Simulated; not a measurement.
# RbRe3: from a guess to a relaxed structure, part 2 of 2

Aim: relax a trial structure of RbRe3 and see where it ends.

DFT PBE, scalar-relativistic, plane waves, PAW.

## 4. Final relaxation

The end of the coarse run is made exact in the group found at a tolerance of 0.06 Å and reduced to its primitive cell.

Input file input.yaml:

```yaml
crystal:
  lattice:
    - [-2.692429118, 2.692429118, 2.692429118]
    - [2.692429118, -2.692429118, 2.692429118]
    - [2.692429118, 2.692429118, -2.692429118]
  atoms:
    - { symbol: Rb, position: [0.0, 0.0, 0.0] }
    - { symbol: Re, position: [0.0, 0.5, 0.5] }
    - { symbol: Re, position: [0.5, 0.0, 0.5] }
    - { symbol: Re, position: [0.5, 0.5, 0.0] }
basis:
  ecutwfc: 420
kpoints:
  mp_grid: { grid: [12, 12, 12] }
hamiltonian:
  xc: pbe
scf:
  occupations: { method: gaussian, width: 0.1 }
output:
  forces: true
  stress: true
  eigenvalues: true
relax:
  adjacent_minimum: "off"
  f_tol: 0.01
  max_steps: 80
  cell: { stress_tol: 0.05 }
```

Launch:

```
> dft run input.yaml --threads 1 --pin off --max-ram 2048MiB --backend cpu --events-out ev --progress --plain --runs-dir out
```

Output:

```text
Warning: RAYON_NUM_THREADS=1 ignored (pool sized by the plan → 1); use --threads N
Engine: dft, x86_64-unknown-linux-gnu
Pseudopotentials: kind: paw
Pseudopotential: Rb, paw, valence charge 9, recommended cutoff 420 eV (normal), Rb.paw
Pseudopotential: Re, paw, valence charge 15, recommended cutoff 420 eV (normal), Re.paw
Functional definition: PBE
  parameter kappa = 0.804
  parameter beta = 0.06672455060314922
  exchange = pbe_x(kappa = kappa, mu = beta*pi^2/3)
  correlation = pbe_c(beta = beta)
Crystal: 4 atoms, lattice volume = 78.072 Å³
Basis set: ecut = 420 eV, 1505 PW (Γ), exchange–correlation on 64×64×64 points (8 copies of the dense FFT grid, shifted against one another)
Bands: 33, of which v1, the nominal top of the filled ones, is band 27 counted from 1 (26 counted from 0)
Symmetry: 48 space group operations
Space group: Im-3m (ITA 229), of the structure as read, at distance tolerance 4.3e-5 Å
k-points: 72 of 1728
Non-local potential: Rb, projectors of the file, l = 0: 3, l = 1: 2, l = 2: 2
Non-local potential: Re, projectors of the file, l = 0: 3, l = 1: 2, l = 2: 2, l = 3: 1
PAW form: soft (Blöchl's): semilocal exchange-correlation on the pseudo side does not see the compensation charge
PAW one-centre angular grid: Rb, 110 points (default); XC on 64 Gauss nodes
PAW one-centre angular grid: Re, 590 points (default); XC on 64 Gauss nodes
Initial density: superposition of atomic densities (neutral atoms: chi_scale 0, normalization atom), corrected by the library's trained network
Initial wavefunctions: pseudopotential atomic-orbital guess
Functional: x = pbe(κ = 0.804, μ = 0.2195149727645171), c = pbe(β = 0.06672455060314922)
SCF iter   1: F=—  HF=-35860.324226 eV  |F-HF|=—  |Δ(HF+E_count)|=         —  Δρ=2.31e-2  dr2=4.83e-1  ethr=1.77e-3  ⟨swp⟩=5.8  Hψ=9541  notcnv=0
preconditioner: auto → Kerker (q_TF=auto, 2.566 Å⁻¹)  [metal: Δε(μ)=0.011 eV  Ē_g=5.591 eV  σ=0.100 eV  W_gap=0.06  n_scr=18 (ndim 8)  ℏωp=22.2 eV  f_vac=0.000  D(μ)=4.14/eV (n_scr^D=42)]
SCF iter   2: F=—  HF=-35860.230959 eV  |F-HF|=—  |Δ(HF+E_count)|=   9.33e-2  Δρ=1.32e-2  dr2=1.77e-1  ethr=8.95e-4  ⟨swp⟩=2.0  Hψ=3236  notcnv=0  defer=9
SCF iter   3: F=—  HF=-35860.180885 eV  |F-HF|=—  |Δ(HF+E_count)|=   5.01e-2  Δρ=2.24e-3  dr2=3.70e-3  ethr=3.28e-4  ⟨swp⟩=2.0  Hψ=3408  notcnv=0  defer=9
SCF iter   4: F=—  HF=-35860.180440 eV  |F-HF|=—  |Δ(HF+E_count)|=   4.45e-4  Δρ=5.07e-4  dr2=4.14e-4  ethr=6.85e-6  ⟨swp⟩=2.6  Hψ=3874  notcnv=0  defer=9
SCF iter   5: F=—  HF=-35860.180370 eV  |F-HF|=—  |Δ(HF+E_count)|=   6.98e-5  Δρ=1.73e-4  dr2=1.71e-5  ethr=7.66e-7  ⟨swp⟩=2.0  Hψ=3260  notcnv=0  defer=9
SCF iter   6: F=—  HF=-35860.180388 eV  |F-HF|=—  |Δ(HF+E_count)|=   1.78e-5  Δρ=2.47e-5  dr2=2.94e-7  ethr=3.17e-8  ⟨swp⟩=2.1  Hψ=3151  notcnv=0  defer=23
SCF iter   7: F=-35860.180388 eV  HF=-35860.180388 eV  |F-HF|=2.62e-9  |Δ(HF+E_count)|=   8.88e-8  Δρ=3.34e-6  dr2=5.37e-9  ethr=1.85e-10  ⟨swp⟩=8.3  Hψ=10482  notcnv=0
SCF 1 converged in 7 iterations: F = -35860.180388 eV  dr2 = 5.37e-9
relax step   1: F+E_penalty+E_count = -35860.18038811 eV  Δ(F+E_penalty+E_count) = +0.000e0 eV  max|allowed force component| = 2.187e-29 eV/Å  Δτ_max = 0.0000 Å  P = -1.773 GPa  Ω = 78.072 Å³  (7 SCF iters, dr2 threshold 1.00e-7 eV, accepted)
Crystal: 4 atoms, lattice volume = 75.696 Å³
Basis set: ecut = 420 eV, 1481 PW (Γ), exchange–correlation on 64×64×64 points (8 copies of the dense FFT grid, shifted against one another)
Initial density: handed on by an earlier stage of this run
Initial wavefunctions: those handed on with the density
iter 1 solved again at ethr=8.07e-6 eV; its pass at ethr=3.10e-3 eV (dr2=4.36e-3 eV) is discarded
SCF iter   1: F=—  HF=-35860.178374 eV  |F-HF|=—  |Δ(HF+E_count)|=         —  Δρ=1.82e-3  dr2=4.43e-3  ethr=8.07e-6  ⟨swp⟩=1.0  Hψ=10884  notcnv=0
preconditioner: auto → Kerker (q_TF=auto, 2.579 Å⁻¹)  [metal: Δε(μ)=0.005 eV  Ē_g=5.616 eV  σ=0.100 eV  W_gap=0.03  n_scr=18 (ndim 8)  ℏωp=22.6 eV  f_vac=0.000  D(μ)=4.83/eV (n_scr^D=54)]
SCF iter   2: F=—  HF=-35860.177603 eV  |F-HF|=—  |Δ(HF+E_count)|=   7.71e-4  Δρ=1.07e-3  dr2=1.75e-3  ethr=8.07e-6  ⟨swp⟩=1.0  Hψ=2376  notcnv=0
SCF iter   3: F=—  HF=-35860.177064 eV  |F-HF|=—  |Δ(HF+E_count)|=   5.39e-4  Δρ=2.41e-4  dr2=3.17e-5  ethr=3.25e-6  ⟨swp⟩=2.0  Hψ=3410  notcnv=0
SCF iter   4: F=—  HF=-35860.177082 eV  |F-HF|=—  |Δ(HF+E_count)|=   1.72e-5  Δρ=3.51e-5  dr2=1.28e-6  ethr=5.88e-8  ⟨swp⟩=2.0  Hψ=3346  notcnv=0
iter 5 did not close the SCF: its close was put off for the readings that it lacked (scf_convergence_deferred on its scf_iter line)
SCF iter   5: F=-35860.177082 eV  HF=-35860.177082 eV  |F-HF|=6.96e-9  |Δ(HF+E_count)|=   8.38e-8  Δρ=8.67e-6  dr2=4.66e-8  ethr=2.38e-9  ⟨swp⟩=2.0  Hψ=3363  notcnv=0
SCF iter   6: F=-35860.177082 eV  HF=-35860.177082 eV  |F-HF|=9.02e-10  |Δ(HF+E_count)|=   1.54e-8  Δρ=1.72e-6  dr2=1.19e-9  ethr=8.63e-11  ⟨swp⟩=2.3  Hψ=7867  notcnv=0
SCF 2 converged in 6 iterations: F = -35860.177082 eV  dr2 = 1.19e-9
relax step   2: F+E_penalty+E_count = -35860.17708179 eV  Δ(F+E_penalty+E_count) = +3.306e-3 eV  max|allowed force component| = 5.084e-29 eV/Å  Δτ_max = 0.0000 Å  P = +2.514 GPa  Ω = 75.696 Å³  energy of the carried Pulay correction = +1.224e-3 eV  (6 SCF iters, dr2 threshold 4.00e-7 eV, rejected (line search))
Crystal: 4 atoms, lattice volume = 77.071 Å³
iter 1 solved again at ethr=2.85e-6 eV; its pass at ethr=3.10e-3 eV (dr2=1.54e-3 eV) is discarded
SCF iter   1: F=—  HF=-35860.187154 eV  |F-HF|=—  |Δ(HF+E_count)|=         —  Δρ=1.08e-3  dr2=1.58e-3  ethr=2.85e-6  ⟨swp⟩=1.9  Hψ=10889  notcnv=0
preconditioner: auto → Kerker (q_TF=auto, 2.571 Å⁻¹)  [metal: Δε(μ)=0.005 eV  Ē_g=5.549 eV  σ=0.100 eV  W_gap=0.03  n_scr=18 (ndim 8)  ℏωp=22.4 eV  f_vac=0.000  D(μ)=4.70/eV (n_scr^D=54)]
SCF iter   2: F=—  HF=-35860.186878 eV  |F-HF|=—  |Δ(HF+E_count)|=   2.76e-4  Δρ=6.29e-4  dr2=6.22e-4  ethr=2.85e-6  ⟨swp⟩=1.0  Hψ=2376  notcnv=0
SCF iter   3: F=—  HF=-35860.186683 eV  |F-HF|=—  |Δ(HF+E_count)|=   1.95e-4  Δρ=1.40e-4  dr2=1.33e-5  ethr=1.15e-6  ⟨swp⟩=2.0  Hψ=3411  notcnv=0
SCF iter   4: F=—  HF=-35860.186700 eV  |F-HF|=—  |Δ(HF+E_count)|=   1.69e-5  Δρ=2.06e-5  dr2=2.98e-7  ethr=2.47e-8  ⟨swp⟩=2.0  Hψ=3381  notcnv=0
SCF iter   5: F=—  HF=-35860.186697 eV  |F-HF|=—  |Δ(HF+E_count)|=   2.89e-6  Δρ=4.33e-6  dr2=1.38e-8  ethr=5.53e-10  ⟨swp⟩=2.0  Hψ=3452  notcnv=0
SCF iter   6: F=—  HF=-35860.186697 eV  |F-HF|=—  |Δ(HF+E_count)|=   3.74e-9  Δρ=8.96e-7  dr2=3.59e-10  ethr=2.55e-11  ⟨swp⟩=2.0  Hψ=3339  notcnv=0
SCF iter   7: F=-35860.186697 eV  HF=-35860.186697 eV  |F-HF|=2.18e-11  |Δ(HF+E_count)|=  2.69e-10  Δρ=1.54e-7  dr2=1.27e-11  ethr=1.00e-12  ⟨swp⟩=5.0  Hψ=9196  notcnv=0
SCF 3 converged in 7 iterations: F = -35860.186697 eV  dr2 = 1.27e-11
relax step   3: F+E_penalty+E_count = -35860.18669701 eV  Δ(F+E_penalty+E_count) = -6.309e-3 eV  max|allowed force component| = 2.161e-29 eV/Å  Δτ_max = 0.0000 Å  P = -0.062 GPa  Ω = 77.071 Å³  energy of the carried Pulay correction = +5.108e-4 eV  (7 SCF iters, accepted)
Crystal: 4 atoms, lattice volume = 77.035 Å³
iter 1 solved again at ethr=1.79e-9 eV; its pass at ethr=3.10e-3 eV (dr2=9.68e-7 eV) is discarded
SCF iter   1: F=—  HF=-35860.186704 eV  |F-HF|=—  |Δ(HF+E_count)|=         —  Δρ=2.72e-5  dr2=9.96e-7  ethr=1.79e-9  ⟨swp⟩=2.1  Hψ=10665  notcnv=0
preconditioner: auto → Kerker (q_TF=auto, 2.571 Å⁻¹)  [metal: Δε(μ)=0.001 eV  Ē_g=5.541 eV  σ=0.100 eV  W_gap=0.01  n_scr=18 (ndim 8)  ℏωp=22.4 eV  f_vac=0.000  D(μ)=4.76/eV (n_scr^D=54)]
SCF iter   2: F=—  HF=-35860.186722 eV  |F-HF|=—  |Δ(HF+E_count)|=   1.79e-5  Δρ=1.57e-5  dr2=3.80e-7  ethr=1.79e-9  ⟨swp⟩=1.0  Hψ=2376  notcnv=0
SCF iter   3: F=—  HF=-35860.186722 eV  |F-HF|=—  |Δ(HF+E_count)|=   1.22e-7  Δρ=3.37e-6  dr2=1.05e-8  ethr=7.04e-10  ⟨swp⟩=2.0  Hψ=3390  notcnv=0
iter 4 did not close the SCF: its close was put off for the readings that it lacked (scf_convergence_deferred on its scf_iter line)
SCF iter   4: F=-35860.186722 eV  HF=-35860.186722 eV  |F-HF|=6.55e-11  |Δ(HF+E_count)|=   1.64e-9  Δρ=7.73e-7  dr2=3.10e-10  ethr=1.94e-11  ⟨swp⟩=2.0  Hψ=3429  notcnv=0
iter 5 did not close the SCF: its close was put off for the readings that it lacked (scf_convergence_deferred on its scf_iter line)
SCF iter   5: F=-35860.186722 eV  HF=-35860.186722 eV  |F-HF|=3.64e-11  |Δ(HF+E_count)|=    0.00e0  Δρ=1.46e-7  dr2=2.50e-11  ethr=1.00e-12  ⟨swp⟩=2.0  Hψ=2928  notcnv=0
SCF iter   6: F=-35860.186722 eV  HF=-35860.186722 eV  |F-HF|=0.00e0  |Δ(HF+E_count)|=  1.46e-11  Δρ=3.08e-8  dr2=6.79e-13  ethr=1.00e-12  ⟨swp⟩=1.5  Hψ=5096  notcnv=0
SCF 4 converged in 6 iterations: F = -35860.186722 eV  dr2 = 6.79e-13
relax step   4: F+E_penalty+E_count = -35860.18672203 eV  Δ(F+E_penalty+E_count) = -2.502e-5 eV  max|allowed force component| = 2.354e-29 eV/Å  Δτ_max = 0.0000 Å  P = +0.002 GPa  Ω = 77.035 Å³  energy of the carried Pulay correction = +5.291e-4 eV  (6 SCF iters, dr2 threshold 9.55e-9 eV, accepted)
Initial wavefunctions: pseudopotential atomic-orbital guess (no wavefunctions were taken with the density)
iter 1 solved again at ethr=5.71e-8 eV; its pass at ethr=3.10e-3 eV (dr2=3.08e-5 eV) is discarded
SCF iter   1: F=—  HF=-35860.186169 eV  |F-HF|=—  |Δ(HF+E_count)|=         —  Δρ=4.13e-5  dr2=1.83e-7  ethr=5.71e-8  ⟨swp⟩=4.1  Hψ=16948  notcnv=0
preconditioner: auto → Kerker (q_TF=auto, 2.571 Å⁻¹)  [metal: Δε(μ)=0.001 eV  Ē_g=5.542 eV  σ=0.100 eV  W_gap=0.01  n_scr=18 (ndim 8)  ℏωp=22.4 eV  f_vac=0.000  D(μ)=4.76/eV (n_scr^D=54)]
SCF iter   2: F=—  HF=-35860.186189 eV  |F-HF|=—  |Δ(HF+E_count)|=   1.97e-5  Δρ=2.12e-5  dr2=4.58e-8  ethr=3.39e-10  ⟨swp⟩=2.0  Hψ=4178  notcnv=0
SCF iter   3: F=—  HF=-35860.186189 eV  |F-HF|=—  |Δ(HF+E_count)|=   9.26e-9  Δρ=1.18e-6  dr2=3.12e-10  ethr=8.48e-11  ⟨swp⟩=2.4  Hψ=3958  notcnv=0
iter 4 did not close the SCF: its close was put off for the readings that it lacked (scf_convergence_deferred on its scf_iter line)
SCF iter   4: F=-35860.186189 eV  HF=-35860.186189 eV  |F-HF|=2.18e-11  |Δ(HF+E_count)|=  1.53e-10  Δρ=2.35e-7  dr2=3.08e-11  ethr=1.00e-12  ⟨swp⟩=2.4  Hψ=3583  notcnv=0
iter 5 did not close the SCF: its close was put off for the readings that it lacked (scf_convergence_deferred on its scf_iter line)
SCF iter   5: F=-35860.186189 eV  HF=-35860.186189 eV  |F-HF|=7.28e-12  |Δ(HF+E_count)|=  1.46e-11  Δρ=7.00e-8  dr2=4.37e-12  ethr=1.00e-12  ⟨swp⟩=1.0  Hψ=2376  notcnv=0
iter 6 did not close the SCF: its close was put off for the readings that it lacked (scf_convergence_deferred on its scf_iter line)
SCF iter   6: F=-35860.186189 eV  HF=-35860.186189 eV  |F-HF|=1.46e-11  |Δ(HF+E_count)|=  7.28e-12  Δρ=8.71e-9  dr2=5.76e-14  ethr=1.00e-12  ⟨swp⟩=1.0  Hψ=2376  notcnv=0
iter 7 did not close the SCF: its close was put off for the readings that it lacked (scf_convergence_deferred on its scf_iter line)
SCF iter   7: F=-35860.186189 eV  HF=-35860.186189 eV  |F-HF|=2.18e-11  |Δ(HF+E_count)|=    0.00e0  Δρ=2.42e-9  dr2=3.47e-15  ethr=1.00e-12  ⟨swp⟩=1.0  Hψ=2376  notcnv=0
SCF iter   8: F=-35860.186189 eV  HF=-35860.186189 eV  |F-HF|=0.00e0  |Δ(HF+E_count)|=  7.28e-12  Δρ=3.06e-10  dr2=3.66e-17  ethr=1.00e-12  ⟨swp⟩=1.1  Hψ=5053  notcnv=0
SCF 5 converged in 8 iterations: F = -35860.186189 eV  dr2 = 3.66e-17
relax step   5: F+E_penalty+E_count = -35860.18618911 eV  Δ(F+E_penalty+E_count) = +5.329e-4 eV  max|allowed force component| = 2.327e-29 eV/Å  Δτ_max = 0.0000 Å  P = +0.002 GPa  Ω = 77.035 Å³  stress off target by 2.42e-3 GPa  SCF on the basis re-selected at this cell (its energy is not comparable with the rows above)  (8 SCF iters)
basis re-selected at this cell: Δ(F+E_penalty+E_count) = +5.329e-4 eV, ΔP = +0.001 GPa vs the last step (what re-selecting the basis moved, of the pressure what is left beyond the Pulay correction that the steps carried, after the strain that the cell walked since its last selection, with what the two solves' SCF thresholds leave and, on support functions, any second-order correction that the steps lacked; it is no measure of the basis error at this ecutwfc). This SCF's stress stands 2.42e-3 GPa from its target on what of the cell is left free (relax.cell.stress_tol is 5.00e-2 GPa) and its largest allowed force component is 2.33e-29 eV/Å (relax.f_tol is 1.00e-2 eV/Å): within both
SCF converged after 8 iterations
Free energy (F): -35860.186189 eV
Harris-Foulkes:  -35860.186189 eV  (|F-HF|=0.00e0)
Internal energy: -35860.162400 eV  (E = F + TS)
E sigma→0 (E₀):  -35860.174295 eV
Entropy (-TS):   -0.023789 eV (-5.947 meV/atom)
Fermi energy:    16.484129 eV
--- Per-component energies (eV) ---
  E_band       = -511.867479
  E_kinetic    = 1807.060855
  E_local      = -3665.088945  (includes V_loc(G=0)·N_el)
  E_nonlocal   = 331.418241
  E_hartree    = 1262.129437
  E_xc         = -1334.957807
  E_vxc        = -1040.050827  (∫ρ·V_xc dr)
  E_paw        = -28597.595652  (= ΣΔE_a)
  E_vpaw       = -469.465436  (= ΣTr[D̂ρ^β])
  E_aug_tail   = -0.000242  (compensation charges beyond the density's cutoff)
  E_ewald      = -5663.128287
  E_smearing   = -0.023789  (= −TS)
  E_closure    = -0.000000  (closes the sum)
  Σ components = -35860.186189   (vs F -35860.186189, Δ=0.00e0)
--- Forces (eV/Å), atoms counted from 1 ---
  atom   1  Rb    -0.00000000     0.00000000    -0.00000000
  atom   2  Re     0.00000000    -0.00000000     0.00000000
  atom   3  Re     0.00000000     0.00000000     0.00000000
  atom   4  Re     0.00000000     0.00000000    -0.00000000
  max |Σ_I F_I| component: 7.83e-29 eV/Å
--- Stress (GPa, compression-positive) ---
        0.002424       0.000000       0.000000
       -0.000000       0.002424       0.000000
       -0.000000       0.000000       0.002424
  P = ⅓ Tr σ = 0.0024 GPa (0.024 kbar)
--- Band table (eV; the first three rows and the last of 72) ---
  k-point 0: bands = ["-63.3471", "-63.2663", "-63.2663", "-25.5599", "-25.5599", "-25.5599", "-25.2651", "-25.2651", "-25.2651", "-24.7628", "-24.7628", "-24.7628", "-10.5569", "5.1635", "5.1635", "5.1635", "9.6825", "11.9577", "11.9577", "11.9577", "12.5561", "12.5561", "15.4208", "15.4208", "15.5177", "17.1990", "17.1990", "17.1990", "18.6501", "18.6501", "18.6501", "20.8213", "20.8213"]
  k-point 1: bands = ["-63.3459", "-63.2675", "-63.2663", "-25.5600", "-25.5473", "-25.5467", "-25.2664", "-25.2649", "-25.2643", "-24.7773", "-24.7767", "-24.7631", "-10.5502", "5.0919", "5.1234", "5.1505", "9.8154", "12.0246", "12.0382", "12.0662", "12.5882", "12.6373", "15.4206", "15.5561", "15.5903", "17.0921", "17.1081", "17.1499", "18.4659", "18.5503", "18.5746", "20.2651", "20.4549"]
  k-point 2: bands = ["-63.3423", "-63.2711", "-63.2664", "-25.5604", "-25.5104", "-25.5082", "-25.2699", "-25.2642", "-25.2621", "-24.8195", "-24.8171", "-24.7638", "-10.5317", "4.9113", "5.0168", "5.1156", "10.1782", "12.2233", "12.2706", "12.3692", "12.6904", "12.8761", "15.3602", "15.8624", "15.9424", "16.7974", "16.8180", "16.9826", "17.9754", "18.3844", "18.4004", "19.3801", "19.6266"]
  k-point 71: bands = ["-63.3196", "-63.3196", "-63.2405", "-25.5797", "-25.5797", "-25.5797", "-25.2452", "-25.2452", "-25.2452", "-24.7658", "-24.7658", "-24.7658", "-10.5320", "4.9787", "4.9787", "4.9787", "11.6614", "11.6614", "12.9558", "13.3005", "13.3005", "13.3005", "15.0997", "15.0997", "15.4512", "16.6073", "16.6073", "16.6073", "17.9422", "17.9422", "17.9422", "18.4837", "18.4837"]
--- Relaxed structure (4 steps of the walk, 3 accepted, 1 SCFs on fresh bases) ---
  F+E_penalty+E_count = -35860.18618911 eV   max|allowed force component| = 2.327e-29 eV/Å   (the final SCF, on the basis selected at the relaxed cell)
  cell:  # Å, volume = 77.0355 Å³
    - [-2.680465687841371, 2.680465687841371, 2.680465687841371]
    - [2.680465687841371, -2.680465687841371, 2.680465687841371]
    - [2.680465687841371, 2.680465687841371, -2.680465687841371]
  atoms:
    - { symbol: Rb, position: [-4.1402058125507604e-47, -5.469518952467953e-46, -5.706071888151799e-46] }
    - { symbol: Re, position: [-1.367320529265276e-35, 0.5, 0.5] }
    - { symbol: Re, position: [0.5, 6.270814841111044e-35, 0.5] }
    - { symbol: Re, position: [0.5, 0.5, 2.329159798127764e-34] }
```

Run time: 22 s. Hardware: 1 thread of Intel Xeon 6975P-C (Granite Rapids), shared host; peak memory 0.51 GiB.

Relaxation path:

| step | E - E(step 1) (eV/cell) | largest force component (eV/Å) | pressure (GPa) | volume (Å³) |
| --- | --- | --- | --- | --- |
| 1 | 0.0000 | 0.0000 | -1.77 | 78.07 |
| 2 | 0.0033 | 0.0000 | 2.51 | 75.70 |
| 3 | -0.0063 | 0.0000 | -0.06 | 77.07 |
| 4 | -0.0063 | 0.0000 | 0.00 | 77.04 |
| 5 | -0.0058 | 0.0000 | 0.00 | 77.04 |

Step 1 is the start. Step 5 repeats the geometry before it on a plane-wave basis chosen anew for that cell, so its energy need not be comparable with the rows above. Step 2 was tried and not accepted.

Lengths and angles in the start's conventional setting:

|  | before | after | change |
| --- | --- | --- | --- |
| a (Å) | 5.385 | 5.361 | -0.4 % |
| b (Å) | 5.385 | 5.361 | -0.4 % |
| c (Å) | 5.385 | 5.361 | -0.4 % |
| volume (Å³/atom) | 19.52 | 19.26 | -1.3 % |
| shortest distance (Å) | 2.692 | 2.680 | -0.4 % |
| space group (0.01 Å) | Im-3m | Im-3m | same |

The run keeps the 48 symmetry operations of the start, so it could not have lowered the symmetry.

## 5. Changing settings: ecutwfc left out

Input file input.yaml:

```yaml
crystal:
  lattice:
    - [-2.6804656878, 2.6804656878, 2.6804656878]
    - [2.6804656878, -2.6804656878, 2.6804656878]
    - [2.6804656878, 2.6804656878, -2.6804656878]
  atoms:
    - { symbol: Rb, position: [0.0, 0.0, 0.0] }
    - { symbol: Re, position: [0.0, 0.5, 0.5] }
    - { symbol: Re, position: [0.5, 0.0, 0.5] }
    - { symbol: Re, position: [0.5, 0.5, 0.0] }
kpoints:
  mp_grid: { grid: [12, 12, 12] }
hamiltonian:
  xc: pbe
scf:
  occupations: { method: gaussian, width: 0.1 }
output:
  forces: true
  eigenvalues: true
  stress: true
```

Launch:

```
> dft run input.yaml --threads 1 --pin off --max-ram 2048MiB --backend cpu --events-out ev --progress --plain --runs-dir out
```

Output, cut to the lines that bear on the results:

```text
Warning: RAYON_NUM_THREADS=1 ignored (pool sized by the plan → 1); use --threads N
[...]
Pseudopotentials: kind: paw
Pseudopotential: Rb, paw, valence charge 9, recommended cutoff 420 eV (normal), Rb.paw
Pseudopotential: Re, paw, valence charge 15, recommended cutoff 420 eV (normal), Re.paw
Functional definition: PBE
[...]
Crystal: 4 atoms, lattice volume = 77.035 Å³
Basis set: ecut = 420 eV, 1505 PW (Γ), exchange–correlation on 64×64×64 points (8 copies of the dense FFT grid, shifted against one another)
Bands: 33, of which v1, the nominal top of the filled ones, is band 27 counted from 1 (26 counted from 0)
Symmetry: 48 space group operations
Space group: Im-3m (ITA 229), of the structure as read, at distance tolerance 4.3e-5 Å
k-points: 72 of 1728
[...]
SCF iter   1: F=—  HF=-35860.335611 eV  |F-HF|=—  |Δ(HF+E_count)|=         —  Δρ=2.37e-2  dr2=5.01e-1  ethr=1.77e-3  ⟨swp⟩=5.8  Hψ=9540  notcnv=0
[...]
SCF iter   7: F=-35860.186189 eV  HF=-35860.186189 eV  |F-HF|=3.20e-9  |Δ(HF+E_count)|=   7.54e-8  Δρ=3.30e-6  dr2=4.60e-9  ethr=1.85e-10  ⟨swp⟩=8.5  Hψ=10541  notcnv=0
[...]
SCF converged after 7 iterations
Free energy (F): -35860.186189 eV
[...]
E sigma→0 (E₀):  -35860.174295 eV
Entropy (-TS):   -0.023789 eV (-5.947 meV/atom)
Fermi energy:    16.484132 eV
[...]
--- Forces (eV/Å), atoms counted from 1 ---
  atom   1  Rb    -0.00000000     0.00000000    -0.00000000
  atom   2  Re     0.00000000    -0.00000000     0.00000000
  atom   3  Re     0.00000000    -0.00000000     0.00000000
  atom   4  Re     0.00000000    -0.00000000     0.00000000
[...]
--- Stress (GPa, compression-positive) ---
        0.002513       0.000000       0.000000
       -0.000000       0.002513      -0.000000
       -0.000000       0.000000       0.002513
  P = ⅓ Tr σ = 0.0025 GPa (0.025 kbar)
--- Band table (eV; the first three rows and the last of 72) ---
[...]
```

Run time: 4 s. Hardware: 1 thread of Intel Xeon 6975P-C (Granite Rapids), shared host; peak memory 0.49 GiB.

| run | ending | energy change | pressure (GPa) | gap (eV) | force (eV/Å) | cycles | time |
| --- | --- | --- | --- | --- | --- | --- | --- |
| step 4 | converged | 0 | 0.0 | 0.00 | 0.00 | - | 22 s |
| variant | converged | 0.0 meV/atom | 0.0 | 0.00 | 0.00 | 7 | 4 s |

The changed keys (ecutwfc) make no visible difference here (energy 0.0 meV/atom).

## 6. Outcome

This closing draws on all 2 parts. Changes of volume or cell count from the first structure of part 1.

```
                              quantity                                                                      value
symmetry at the end (tolerance 0.05 Å)                                                space group Im-3m (No. 229)
                     conventional cell  a = 5.361 Å, b = 5.361 Å, c = 5.361 Å, α = 90.00°, β = 90.00°, γ = 90.00°
                                volume                                                              19.26 Å³/atom
              energy over the elements                                                              +2.85 eV/atom
                       gap on the mesh                                                               none (metal)
```

**Reading.** The space group Im-3m (No. 229) is kept, and the volume per atom shrinks by 24.7 % from the first guess. With a positive formation energy it can't be a ground state. No finished test with a distortion of lower symmetry is shown, so the end may be a saddle point. Spin-orbit coupling is left out for Re.
